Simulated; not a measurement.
**F on a two-dimensional sheet of AlO of the M2X2 type: a line through a two-coordinate scan**

How does the energy of F on a two-dimensional sheet of AlO of the M2X2 type (4 atoms of substrate and one adsorbate in a 1 × 1 cell) vary with height of F5 above the plane of O3, at position of F5 along the long diagonal of the hexagonal surface cell, from above O3 = 4.54 Å?

Method: DFT PBE+D3(BJ), scalar-relativistic, plane waves, PAW.

26 further runs of the same task are left out: 26 set aside as unsound or not needed.

## 1. The starting structure

Symmetry: Cm, No. 8, monoclinic system. The conventional cell has a = 5.112 Å, b = 2.951 Å, c = 20.941 Å, α = 90.00°, β = 90.00°, γ = 90.00°. Around Al (site symmetry m) lie 1 F at 1.66 Å and 3 O at 1.83 Å. Al (site symmetry m) is surrounded by 3 O at 1.83 Å. Around O (site symmetry m) lie 1 F at 0.79 Å. O (site symmetry m) is surrounded by 3 Al at 1.83 Å. Around F (site symmetry m) lie 1 O at 0.79 Å.

Structure file:

```cif
data_structure
_symmetry_space_group_name_H-M 'Cm'
_symmetry_Int_Tables_number 8
_cell_length_a 5.1118
_cell_length_b 2.9513
_cell_length_c 20.9406
_cell_angle_alpha 90.000
_cell_angle_beta 90.000
_cell_angle_gamma 90.000
_cell_volume 315.92
loop_
_atom_site_label
_atom_site_type_symbol
_atom_site_symmetry_multiplicity
_atom_site_Wyckoff_symbol
_atom_site_fract_x
_atom_site_fract_y
_atom_site_fract_z
_atom_site_occupancy
Al1 Al 2 a 0.00000 0.00000 0.34736 1
Al2 Al 2 a 0.00000 0.00000 0.22285 1
O1 O 2 a 0.83333 0.50000 0.37920 1
O2 O 2 a 0.83333 0.50000 0.19102 1
F1 F 2 a 0.72222 0.50000 0.40546 1
```

This is the geometry of the first run shown, built on a cell relaxed beforehand with the same method.

## 2. The scan

Atoms count from 1 in the order of the input.

F is moved along a line over the surface and along the normal, above a rigid substrate.

The axes are (1) position of F5 along the long diagonal of the hexagonal surface cell, from above O3: 9 values from 0.00 to 4.54 Å, periodic; (2) height of F5 above the plane of O3: 8 values from −0.30 to 2.99 Å.

Nothing else is relaxed. Points are written as (first, second).

## 3. The run at (4.54 Å, 0.55 Å)

The cell repeats along c, and a dipole correction in the vacuum removes the field between the copies.

input.yaml reads:

```yaml
crystal:
  lattice:
    - [2.9513112036, 0.0, 0.0]
    - [-1.4756556018, 2.5559104768, 0.0]
    - [0.0, 0.0, 20.9406266152]
  atoms:
    - { symbol: Al, position: [0.0, 0.0, 0.3473633785] }
    - { symbol: Al, position: [0.0, 0.0, 0.2228500557] }
    - { symbol: O, position: [0.3333333333, 0.6666666667, 0.3791971826] }
    - { symbol: O, position: [0.3333333333, 0.6666666667, 0.1910162515] }
    - { symbol: F, position: [1.2222222222, -0.2222222222, 0.4054619172], spin: 1.0 }
basis:
  ecutwfc: 420
kpoints:
  mp_grid: { grid: [9, 9, 1] }
hamiltonian:
  xc: pbe
  pseudopotentials: { kind: paw, paw: { folder: soft_1 } }
  dispersion: d3bj
scf:
  occupations: { method: gaussian, width: 0.05 }
output:
  forces: true
  eigenvalues: true
  populations: true
magnetization:
  spin_polarized: true
efield:
  axis: 3
  dipole_correction: true
  ramp_width: 0.04
```

Command:

```sh
$ dft run input.yaml --threads 1 --pin off --max-ram 3072MiB --backend cpu --events-out ev --progress --plain --runs-dir out
```

What it wrote:

```text
Warning: RAYON_NUM_THREADS=1 ignored (pool sized by the plan → 1); use --threads N
Engine: dft, aarch64-unknown-linux-gnu
Pseudopotentials: kind: paw
Pseudopotential: Al, paw, valence charge 3, recommended cutoff 420 eV (normal), <dir>
Pseudopotential: O, paw, valence charge 6, recommended cutoff 420 eV (normal), <dir>
Pseudopotential: F, paw, valence charge 7, recommended cutoff 420 eV (normal), <dir>
Functional definition: PBE
  parameter kappa = 0.804
  parameter beta = 0.06672455060314922
  exchange = pbe_x(kappa = kappa, mu = beta*pi^2/3)
  correlation = pbe_c(beta = beta)
Crystal: 5 atoms, lattice volume = 157.961 Å³
Basis set: ecut = 420 eV, 3021 PW (Γ), exchange–correlation on 40×40×288 points (8 copies of the dense FFT grid, shifted against one another)
Bands: 18, of which v1, the nominal top of the filled ones, is band 13 counted from 1 (12 counted from 0)
Symmetry: 2 space group operations
k-points: 25 of 81 (time reversal used)
Non-local potential: Al, projectors of the file, l = 0: 2, l = 1: 2, l = 2: 1
Non-local potential: O, projectors of the file, l = 0: 2, l = 1: 2, l = 2: 1
Non-local potential: F, projectors of the file, l = 0: 2, l = 1: 2, l = 2: 1
PAW form: soft (Blöchl's): semilocal exchange-correlation on the pseudo side does not see the compensation charge
PAW one-centre angular grid: Al, 110 points (default); XC on 64 Gauss nodes
PAW one-centre angular grid: O, 110 points (default); XC on 64 Gauss nodes
PAW one-centre angular grid: F, 110 points (default); XC on 64 Gauss nodes
Initial density: superposition of atomic densities (neutral atoms: chi_scale 0, normalization atom)
Starting moments: Σ|m| = 1 μB on 1 of 5 sites
Initial wavefunctions: pseudopotential atomic-orbital guess
Functional: x = pbe(κ = 0.804, μ = 0.2195149727645171), c = pbe(β = 0.06672455060314922)
SCF iter   1: F=—  HF=-2984.878737 eV  |F-HF|=—  |Δ(HF+E_count)|=         —  Δρ=7.14e-2 (↑5.46e-2 ↓7.14e-2)  dr2=2.05e1  dr2_m=1.20e0  M=0.053 μB ∫|m|=0.118 μB  β_m=0.30  ethr=3.10e-3  p=-0.000 e·Å  D=-5.00e-7 V/Å  ΔV_dip=0.00 eV  dr2_dipole=2.16e0  V_vac-E_F(+/−)=5.24/5.24 eV  ⟨swp⟩=9.0  Hψ=7030  notcnv=0
efield: sawtooth ramp at fractional position 0.7782 (placed from the atoms, in the widest stretch of the axis that holds none; the zero of the levels goes with the place), width 0.0400; the density the first Hamiltonian is built on has a dipole p = -0.000 e·Å; the dipole correction subtracts the counter field D = -5.00e-7 V/Å, which shifts the + side's vacuum level by +0.00 eV against the − side's; the planar-averaged density in the ramp window peaks in size at 1.0e-6 e/Å³
preconditioner: auto → LDOS  [metal: Δε(μ)=0.011 eV  Ē_g=12.351 eV  σ=0.050 eV  W_gap=0.12  n_scr=12 (ndim 8)  ℏωp=11.4 eV  f_vac=0.628  D(μ)=2.06/eV (n_scr^D=10)]
spin=Collinear: LDOS preconditioning applied to the charge; magnetization (m = ρ↑ − ρ↓) channel mixes plain (no charge-response kernel on spin).
SCF iter   2: F=—  HF=-2981.104427 eV  |F-HF|=—  |Δ(HF+E_count)|=    3.77e0  Δρ=4.04e-2 (↑3.43e-2 ↓4.04e-2)  dr2=7.39e0  dr2_m=6.19e-1  M=0.084 μB ∫|m|=0.115 μB  β_m=0.30  ethr=3.10e-3  p=0.102 e·Å  D=1.17e-1 V/Å  ΔV_dip=-2.44 eV  dr2_dipole=9.77e-1  V_vac-E_F(+/−)=1.90/4.34 eV  ⟨swp⟩=3.1  Hψ=2345  notcnv=0  defer=59  κ⁻¹=1.0e0(r=1)
SCF iter   3: F=—  HF=-2981.004215 eV  |F-HF|=—  |Δ(HF+E_count)|=   1.00e-1  Δρ=2.48e-2 (↑2.48e-2 ↓1.42e-2)  dr2=1.82e1  dr2_m=3.25e-1  M=0.038 μB ∫|m|=0.081 μB  β_m=0.30  ethr=3.10e-3  p=0.242 e·Å  D=2.77e-1 V/Å  ΔV_dip=-5.80 eV  dr2_dipole=9.79e0  V_vac-E_F(+/−)=-1.02/4.78 eV  ⟨swp⟩=6.1  Hψ=3158  notcnv=0  defer=59  κ⁻¹=3.9e-2(r=2)
SCF iter   4: F=—  HF=-2980.749246 eV  |F-HF|=—  |Δ(HF+E_count)|=   2.55e-1  Δρ=1.93e-2 (↑1.93e-2 ↓1.29e-2)  dr2=1.54e1  dr2_m=1.73e-1  M=0.014 μB ∫|m|=0.056 μB  β_m=0.30  ethr=3.10e-3  p=0.235 e·Å  D=2.70e-1 V/Å  ΔV_dip=-5.65 eV  dr2_dipole=8.75e0  V_vac-E_F(+/−)=-0.90/4.76 eV  ⟨swp⟩=3.4  Hψ=1683  notcnv=0  defer=42  κ⁻¹=4.2e-3(r=3)
SCF iter   5: F=—  HF=-2980.237113 eV  |F-HF|=—  |Δ(HF+E_count)|=   5.12e-1  Δρ=1.32e-2 (↑1.32e-2 ↓1.09e-2)  dr2=5.03e0  dr2_m=9.19e-2  M=0.024 μB ∫|m|=0.045 μB  β_m=0.30  ethr=3.10e-3  p=0.203 e·Å  D=2.33e-1 V/Å  ΔV_dip=-4.87 eV  dr2_dipole=2.52e0  V_vac-E_F(+/−)=-0.43/4.46 eV  ⟨swp⟩=4.4  Hψ=1605  notcnv=0  defer=46  κ⁻¹=5.4e-4(r=4)
SCF iter   6: F=—  HF=-2980.189754 eV  |F-HF|=—  |Δ(HF+E_count)|=   4.74e-2  Δρ=1.05e-2 (↑1.05e-2 ↓8.51e-3)  dr2=3.75e0  dr2_m=4.74e-2  M=0.041 μB ∫|m|=0.050 μB  β_m=0.30  ethr=3.10e-3  p=0.200 e·Å  D=2.29e-1 V/Å  ΔV_dip=-4.80 eV  dr2_dipole=1.74e0  V_vac-E_F(+/−)=-0.60/4.22 eV  ⟨swp⟩=2.2  Hψ=1250  notcnv=0  defer=52  κ⁻¹=1.8e-4(r=5)
SCF iter   7: F=—  HF=-2980.072995 eV  |F-HF|=—  |Δ(HF+E_count)|=   1.17e-1  Δρ=5.79e-3 (↑5.79e-3 ↓4.99e-3)  dr2=1.92e0  dr2_m=2.54e-2  M=0.037 μB ∫|m|=0.043 μB  β_m=0.30  ethr=3.10e-3  p=0.218 e·Å  D=2.50e-1 V/Å  ΔV_dip=-5.23 eV  dr2_dipole=1.15e0  V_vac-E_F(+/−)=-1.50/3.70 eV  ⟨swp⟩=3.2  Hψ=1396  notcnv=0  defer=55  κ⁻¹=8.8e-5(r=6)
SCF iter   8: F=—  HF=-2980.028519 eV  |F-HF|=—  |Δ(HF+E_count)|=   4.45e-2  Δρ=3.98e-3 (↑3.98e-3 ↓3.53e-3)  dr2=6.97e-1  dr2_m=1.34e-2  M=0.030 μB ∫|m|=0.037 μB  β_m=0.30  ethr=3.10e-3  p=0.207 e·Å  D=2.37e-1 V/Å  ΔV_dip=-4.97 eV  dr2_dipole=4.26e-1  V_vac-E_F(+/−)=-1.40/3.54 eV  ⟨swp⟩=1.8  Hψ=1152  notcnv=0  defer=53  κ⁻¹=3.2e-5(r=7)
SCF iter   9: F=—  HF=-2979.962876 eV  |F-HF|=—  |Δ(HF+E_count)|=   6.56e-2  Δρ=2.92e-3 (↑2.92e-3 ↓2.60e-3)  dr2=2.28e-1  dr2_m=7.02e-3  M=0.034 μB ∫|m|=0.040 μB  β_m=0.30  ethr=2.79e-3  p=0.168 e·Å  D=1.93e-1 V/Å  ΔV_dip=-4.04 eV  dr2_dipole=1.48e-1  V_vac-E_F(+/−)=-0.40/3.62 eV  ⟨swp⟩=3.4  Hψ=1277  notcnv=0  defer=51  κ⁻¹=1.2e-5(r=8)
SCF iter  10: F=—  HF=-2979.930082 eV  |F-HF|=—  |Δ(HF+E_count)|=   3.28e-2  Δρ=2.05e-3 (↑2.05e-3 ↓1.91e-3)  dr2=1.09e-1  dr2_m=3.73e-3  M=0.038 μB ∫|m|=0.042 μB  β_m=0.30  ethr=9.12e-4  p=0.139 e·Å  D=1.60e-1 V/Å  ΔV_dip=-3.34 eV  dr2_dipole=5.91e-2  V_vac-E_F(+/−)=0.29/3.62 eV  ⟨swp⟩=3.7  Hψ=1472  notcnv=0  defer=52  κ⁻¹=1.1e-5(r=8)
SCF iter  11: F=—  HF=-2979.904490 eV  |F-HF|=—  |Δ(HF+E_count)|=   2.56e-2  Δρ=1.68e-3 (↑1.25e-3 ↓1.68e-3)  dr2=3.50e-2  dr2_m=1.91e-3  M=0.067 μB ∫|m|=0.068 μB  β_m=0.30  ethr=4.36e-4  p=0.109 e·Å  D=1.25e-1 V/Å  ΔV_dip=-2.61 eV  dr2_dipole=1.07e-2  V_vac-E_F(+/−)=1.08/3.68 eV  ⟨swp⟩=3.8  Hψ=1516  notcnv=0  defer=55  κ⁻¹=5.1e-5(r=8)
SCF iter  12: F=—  HF=-2979.896426 eV  |F-HF|=—  |Δ(HF+E_count)|=   8.06e-3  Δρ=1.37e-3 (↑1.02e-3 ↓1.37e-3)  dr2=2.71e-2  dr2_m=1.06e-3  M=0.088 μB ∫|m|=0.088 μB  β_m=0.30  ethr=1.40e-4  p=0.094 e·Å  D=1.08e-1 V/Å  ΔV_dip=-2.26 eV  dr2_dipole=2.42e-3  V_vac-E_F(+/−)=1.43/3.68 eV  ⟨swp⟩=3.2  Hψ=1240  notcnv=0  defer=53  κ⁻¹=1.3e-5(r=8)
SCF iter  13: F=—  HF=-2979.890493 eV  |F-HF|=—  |Δ(HF+E_count)|=   5.93e-3  Δρ=1.41e-3 (↑1.41e-3 ↓1.27e-3)  dr2=4.06e-2  dr2_m=6.05e-4  M=0.066 μB ∫|m|=0.067 μB  β_m=0.30  ethr=1.08e-4  p=0.061 e·Å  D=6.97e-2 V/Å  ΔV_dip=-1.46 eV  dr2_dipole=1.24e-2  V_vac-E_F(+/−)=2.30/3.76 eV  ⟨swp⟩=4.5  Hψ=1699  notcnv=0  defer=54  κ⁻¹=3.3e-5(r=8)
SCF iter  14: F=—  HF=-2979.886112 eV  |F-HF|=—  |Δ(HF+E_count)|=   4.38e-3  Δρ=8.60e-4 (↑8.40e-4 ↓8.60e-4)  dr2=9.16e-3  dr2_m=5.85e-4  M=0.124 μB ∫|m|=0.125 μB  β_m=0.30  ethr=1.08e-4  p=0.040 e·Å  D=4.64e-2 V/Å  ΔV_dip=-0.97 eV  dr2_dipole=1.50e-3  V_vac-E_F(+/−)=2.79/3.76 eV  ⟨swp⟩=3.7  Hψ=1381  notcnv=0  defer=54  κ⁻¹=3.3e-5(r=8)
SCF iter  15: F=—  HF=-2979.886479 eV  |F-HF|=—  |Δ(HF+E_count)|=   3.67e-4  Δρ=9.13e-4 (↑9.13e-4 ↓7.20e-4)  dr2=6.83e-3  dr2_m=6.21e-4  M=0.153 μB ∫|m|=0.154 μB  β_m=0.30  ethr=3.66e-5  p=0.038 e·Å  D=4.37e-2 V/Å  ΔV_dip=-0.92 eV  dr2_dipole=1.01e-3  V_vac-E_F(+/−)=2.87/3.78 eV  ⟨swp⟩=2.9  Hψ=1203  notcnv=0  defer=56  κ⁻¹=6.1e-5(r=8)
SCF iter  16: F=—  HF=-2979.887590 eV  |F-HF|=—  |Δ(HF+E_count)|=   1.11e-3  Δρ=6.10e-4 (↑5.23e-4 ↓6.10e-4)  dr2=2.68e-3  dr2_m=3.84e-4  M=0.150 μB ∫|m|=0.151 μB  β_m=0.71  ethr=2.73e-5  p=0.043 e·Å  D=4.90e-2 V/Å  ΔV_dip=-1.03 eV  dr2_dipole=1.11e-3  V_vac-E_F(+/−)=2.76/3.78 eV  ⟨swp⟩=2.3  Hψ=1105  notcnv=0  defer=56
Mixer restart at iter 16: flushing history
spin-set hold released at iteration 16 (site moments' squared step at or under half its running peak, from the soft ceiling on): the magnetisation degrees of freedom join the quasi-Newton model from the next iteration; the mixer history was flushed
SCF iter  17: F=—  HF=-2979.889147 eV  |F-HF|=—  |Δ(HF+E_count)|=   1.56e-3  Δρ=5.88e-4 (↑5.60e-4 ↓5.88e-4)  dr2=7.02e-4  dr2_m=4.23e-4  M=0.190 μB ∫|m|=0.192 μB  β_m=0.65  ethr=1.07e-5  p=0.041 e·Å  D=4.73e-2 V/Å  ΔV_dip=-0.99 eV  dr2_dipole=1.93e-4  V_vac-E_F(+/−)=2.78/3.77 eV  ⟨swp⟩=1.9  Hψ=1042  notcnv=0  defer=56
density mixer auto → msr1: a metal under ldos (density of states about μ 0.87 of a free-electron gas's, 12 screened modes)
SCF iter  18: F=—  HF=-2979.891674 eV  |F-HF|=—  |Δ(HF+E_count)|=   2.53e-3  Δρ=2.79e-4 (↑1.97e-4 ↓2.79e-4)  dr2=5.69e-4  dr2_m=6.44e-5  M=0.209 μB ∫|m|=0.215 μB  β_m=0.79  ethr=2.81e-6  p=0.039 e·Å  D=4.42e-2 V/Å  ΔV_dip=-0.93 eV  dr2_dipole=1.43e-4  V_vac-E_F(+/−)=2.81/3.73 eV  ⟨swp⟩=2.7  Hψ=1722  notcnv=0  defer=56
SCF iter  19: F=—  HF=-2979.892085 eV  |F-HF|=—  |Δ(HF+E_count)|=   4.11e-4  Δρ=3.33e-4 (↑3.33e-4 ↓2.64e-4)  dr2=1.60e-3  dr2_m=1.04e-4  M=0.211 μB ∫|m|=0.223 μB  β_m=0.90  ethr=2.28e-6  p=0.036 e·Å  D=4.15e-2 V/Å  ΔV_dip=-0.87 eV  dr2_dipole=5.31e-4  V_vac-E_F(+/−)=2.83/3.70 eV  ⟨swp⟩=2.6  Hψ=1727  notcnv=0  defer=56  recentre
SCF iter  20: F=—  HF=-2979.892073 eV  |F-HF|=—  |Δ(HF+E_count)|=   1.19e-5  Δρ=3.85e-4 (↑3.85e-4 ↓2.53e-4)  dr2=1.68e-3  dr2_m=1.21e-4  M=0.212 μB ∫|m|=0.225 μB  β_m=0.95  ethr=2.28e-6  p=0.035 e·Å  D=4.04e-2 V/Å  ΔV_dip=-0.85 eV  dr2_dipole=5.36e-4  V_vac-E_F(+/−)=2.85/3.70 eV  ⟨swp⟩=1.7  Hψ=978  notcnv=0  defer=55
SCF iter  21: F=—  HF=-2979.891951 eV  |F-HF|=—  |Δ(HF+E_count)|=   1.22e-4  Δρ=3.75e-4 (↑3.75e-4 ↓2.83e-4)  dr2=1.18e-3  dr2_m=1.34e-4  M=0.214 μB ∫|m|=0.230 μB  β_m=0.91  ethr=2.28e-6  p=0.034 e·Å  D=3.86e-2 V/Å  ΔV_dip=-0.81 eV  dr2_dipole=3.68e-4  V_vac-E_F(+/−)=2.89/3.70 eV  ⟨swp⟩=1.8  Hψ=985  notcnv=0  defer=55
SCF iter  22: F=—  HF=-2979.892090 eV  |F-HF|=—  |Δ(HF+E_count)|=   1.39e-4  Δρ=2.16e-4 (↑2.16e-4 ↓1.64e-4)  dr2=2.52e-4  dr2_m=4.87e-5  M=0.212 μB ∫|m|=0.228 μB  β_m=0.95  ethr=2.28e-6  p=0.032 e·Å  D=3.65e-2 V/Å  ΔV_dip=-0.76 eV  dr2_dipole=7.68e-5  V_vac-E_F(+/−)=2.94/3.70 eV  ⟨swp⟩=1.7  Hψ=943  notcnv=0  defer=55
SCF iter  23: F=—  HF=-2979.892233 eV  |F-HF|=—  |Δ(HF+E_count)|=   1.42e-4  Δρ=6.93e-5 (↑6.93e-5 ↓6.08e-5)  dr2=1.03e-5  dr2_m=4.55e-6  M=0.210 μB ∫|m|=0.222 μB  β_m=0.98  ethr=1.01e-6  p=0.032 e·Å  D=3.62e-2 V/Å  ΔV_dip=-0.76 eV  dr2_dipole=1.43e-6  V_vac-E_F(+/−)=2.95/3.71 eV  ⟨swp⟩=2.1  Hψ=1169  notcnv=0  defer=55
SCF iter  24: F=—  HF=-2979.892273 eV  |F-HF|=—  |Δ(HF+E_count)|=   4.06e-5  Δρ=5.22e-5 (↑5.22e-5 ↓4.90e-5)  dr2=5.18e-5  dr2_m=1.88e-6  M=0.210 μB ∫|m|=0.220 μB  β_m=0.98  ethr=4.14e-8  p=0.032 e·Å  D=3.62e-2 V/Å  ΔV_dip=-0.76 eV  dr2_dipole=1.61e-5  V_vac-E_F(+/−)=2.96/3.72 eV  ⟨swp⟩=3.1  Hψ=1822  notcnv=0  defer=55
SCF iter  25: F=—  HF=-2979.892277 eV  |F-HF|=—  |Δ(HF+E_count)|=   3.48e-6  Δρ=2.17e-5 (↑2.17e-5 ↓2.12e-5)  dr2=1.16e-5  dr2_m=3.79e-7  M=0.210 μB ∫|m|=0.220 μB  β_m=0.99  ethr=4.14e-8  p=0.032 e·Å  D=3.67e-2 V/Å  ΔV_dip=-0.77 eV  dr2_dipole=2.95e-6  V_vac-E_F(+/−)=2.95/3.72 eV  ⟨swp⟩=2.2  Hψ=1224  notcnv=0  defer=55
SCF iter  26: F=—  HF=-2979.892277 eV  |F-HF|=—  |Δ(HF+E_count)|=   4.69e-7  Δρ=6.00e-6 (↑6.00e-6 ↓5.32e-6)  dr2=3.48e-7  dr2_m=2.83e-8  M=0.210 μB ∫|m|=0.220 μB  β_m=0.99  ethr=4.14e-8  p=0.032 e·Å  D=3.70e-2 V/Å  ΔV_dip=-0.77 eV  dr2_dipole=6.91e-8  V_vac-E_F(+/−)=2.94/3.72 eV  ⟨swp⟩=1.9  Hψ=944  notcnv=0  defer=55
SCF iter  27: F=—  HF=-2979.892278 eV  |F-HF|=—  |Δ(HF+E_count)|=   5.51e-7  Δρ=2.56e-6 (↑2.07e-6 ↓2.56e-6)  dr2=1.69e-7  dr2_m=1.24e-9  M=0.210 μB ∫|m|=0.220 μB  β_m=1.00  ethr=1.39e-9  p=0.032 e·Å  D=3.69e-2 V/Å  ΔV_dip=-0.77 eV  dr2_dipole=2.38e-8  V_vac-E_F(+/−)=2.94/3.72 eV  ⟨swp⟩=2.4  Hψ=1272  notcnv=0  defer=55
SCF iter  28: F=—  HF=-2979.892278 eV  |F-HF|=—  |Δ(HF+E_count)|=   2.49e-8  Δρ=1.67e-6 (↑1.67e-6 ↓1.51e-6)  dr2=5.84e-8  dr2_m=6.17e-10  M=0.210 μB ∫|m|=0.220 μB  β_m=0.88  ethr=4.00e-10  p=0.032 e·Å  D=3.68e-2 V/Å  ΔV_dip=-0.77 eV  dr2_dipole=1.03e-8  V_vac-E_F(+/−)=2.94/3.72 eV  ⟨swp⟩=15.1  Hψ=5727  notcnv=0
SCF iter  29: F=—  HF=-2979.892278 eV  |F-HF|=—  |Δ(HF+E_count)|=   7.37e-9  Δρ=7.16e-7 (↑6.53e-7 ↓7.16e-7)  dr2=6.02e-9  dr2_m=1.71e-10  M=0.210 μB ∫|m|=0.220 μB  β_m=0.81  ethr=2.34e-10  p=0.032 e·Å  D=3.68e-2 V/Å  ΔV_dip=-0.77 eV  dr2_dipole=1.18e-9  V_vac-E_F(+/−)=2.94/3.72 eV  ⟨swp⟩=5.5  Hψ=3321  notcnv=0
SCF iter  30: F=-2979.892278 eV  HF=-2979.892278 eV  |F-HF|=4.27e-11  |Δ(HF+E_count)|=  3.74e-10  Δρ=1.30e-7 (↑1.30e-7 ↓1.03e-7)  dr2=2.08e-10  dr2_m=5.57e-12  M=0.210 μB ∫|m|=0.220 μB  ethr=2.41e-11  p=0.032 e·Å  D=3.68e-2 V/Å  ΔV_dip=-0.77 eV  dr2_dipole=1.02e-11  V_vac-E_F(+/−)=2.94/3.72 eV  ⟨swp⟩=4.0  Hψ=2825  notcnv=0
SCF 1 converged in 30 iterations: F = -2979.892278 eV  dr2 = 2.08e-10
SCF converged after 30 iterations
Magnetization: 0.2100 μB (12.6050 up, 12.3950 down)
Absolute magnetization: 0.2202 μB (∫|ρ↑−ρ↓|, with the PAW one-centre terms)
Spin contamination: 0.0021 ħ² per cell (⟨S²⟩ above its minimum at these occupations)
Per-site moments (μB) at R_I (Å): [(0.006241348720525586, 0.6866073781671805), (0.0033195782114419, 0.7547504027703252), (0.010235487502773232, 0.3261363369635522), (0.004397291848071308, 0.7547504027703252), (0.004138588998105127, 0.3261363369635522)]
Free energy (F): -2979.892278 eV
Harris-Foulkes:  -2979.892278 eV  (|F-HF|=4.27e-11)
Internal energy: -2979.890155 eV  (E = F + TS)
E sigma→0 (E₀):  -2979.891216 eV
Entropy (-TS):   -0.002123 eV (-0.425 meV/atom)
Fermi energy:    1.292854 eV
Dipole field:    D = 0.036838 V/Å  (p = 0.032158 e·Å, saw-weighted, corrected)
Work function:   Φ+ = 2.9449 eV   Φ− = 3.7165 eV
Levels:          The Fermi level and band energies are counted from a zero that moves with the ramp; work functions are not
--- Per-component energies (eV) ---
  E_band       = -360.117601
  E_kinetic    = 615.242388
  E_local      = -14440.566058  (includes V_loc(G=0)·N_el)
  E_nonlocal   = 256.589310
  E_hartree    = 6868.346597
  E_xc         = -291.588624
  E_vxc        = -334.880022  (∫ρ·V_xc dr)
  E_paw        = -1492.100598  (= ΣΔE_a)
  E_vpaw       = -192.802218  (= ΣTr[D̂ρ^β])
  E_aug_tail   = 0.002561  (compensation charges beyond the density's cutoff)
  E_efield     = 0.000592  (sawtooth field / dipole correction)
  E_vefield    = -0.395462  (∫n·V_field dr)
  E_ewald      = 5504.878181
  E_disp       = -0.694504  (pairwise vdW)
  E_smearing   = -0.002123  (= −TS)
  E_closure    = 0.000000  (closes the sum)
  Σ components = -2979.892278   (vs F -2979.892278, Δ=0.00e0)
--- Forces (eV/Å), atoms counted from 1 ---
  atom   1  Al    -3.46030865     1.99781013   -10.36683674
  atom   2  Al     0.04002350    -0.02310758     0.59877843
  atom   3  O    141.24084706   -81.54544107  -151.51908336
  atom   4  O     -0.04881605     0.02818396     0.07076423
  atom   5  F   -137.77175626    79.54256057   161.21639049
  max |Σ_I F_I| component: 1.31e-5 eV/Å
--- Band table (eV; the first three rows and the last of 50) ---
  k-point 0 ↑: bands = ["-51.2919", "-23.0431", "-22.2189", "-20.7494", "-20.5380", "-16.6341", "-6.9652", "-4.7032", "-4.4772", "-4.4744", "-3.7463", "-2.7679", "0.9643", "1.5429", "3.4083", "4.1820", "4.9819", "5.2673"]
  k-point 1 ↑: bands = ["-51.2866", "-23.0782", "-22.3213", "-20.7676", "-20.4437", "-16.4122", "-6.8170", "-5.0073", "-4.6058", "-4.5591", "-3.9336", "-2.5592", "1.1297", "1.8869", "3.6899", "4.4353", "5.2242", "5.5070"]
  k-point 2 ↑: bands = ["-51.2721", "-23.1998", "-22.5305", "-20.7851", "-20.1928", "-15.8928", "-6.6843", "-5.7717", "-4.7639", "-4.5930", "-4.0910", "-2.1451", "1.5656", "2.5493", "4.4419", "4.9547", "5.5164", "6.0011"]
  k-point 24 ↓: bands = ["-51.2208", "-23.8020", "-22.4730", "-20.9887", "-19.6586", "-14.5211", "-8.0433", "-5.1143", "-4.6731", "-3.8950", "-2.7583", "-1.3247", "1.3078", "2.2833", "3.9861", "5.3350", "6.4147", "7.4000"]
--- Löwdin populations: 5 sites ---
  site symbol       q [e]    m [muB]
     0     Al      2.7328     0.1161
     1     Al      2.0243     0.0172
     2      O      6.1848     0.0361
     3      O      6.8113     0.0046
     4      F      6.7701     0.0148
  spilling = 0.019067 (of n_electrons = 25.000000)
```

It took 36 s on 1 thread of Arm Neoverse V2, shared host; peak memory 0.4 GiB.

From the log: work function 2.94 eV (top face), 3.72 eV (bottom face); dipole along +c 0.032 e·Å per cell.

(Continued in part 2 of 4.)
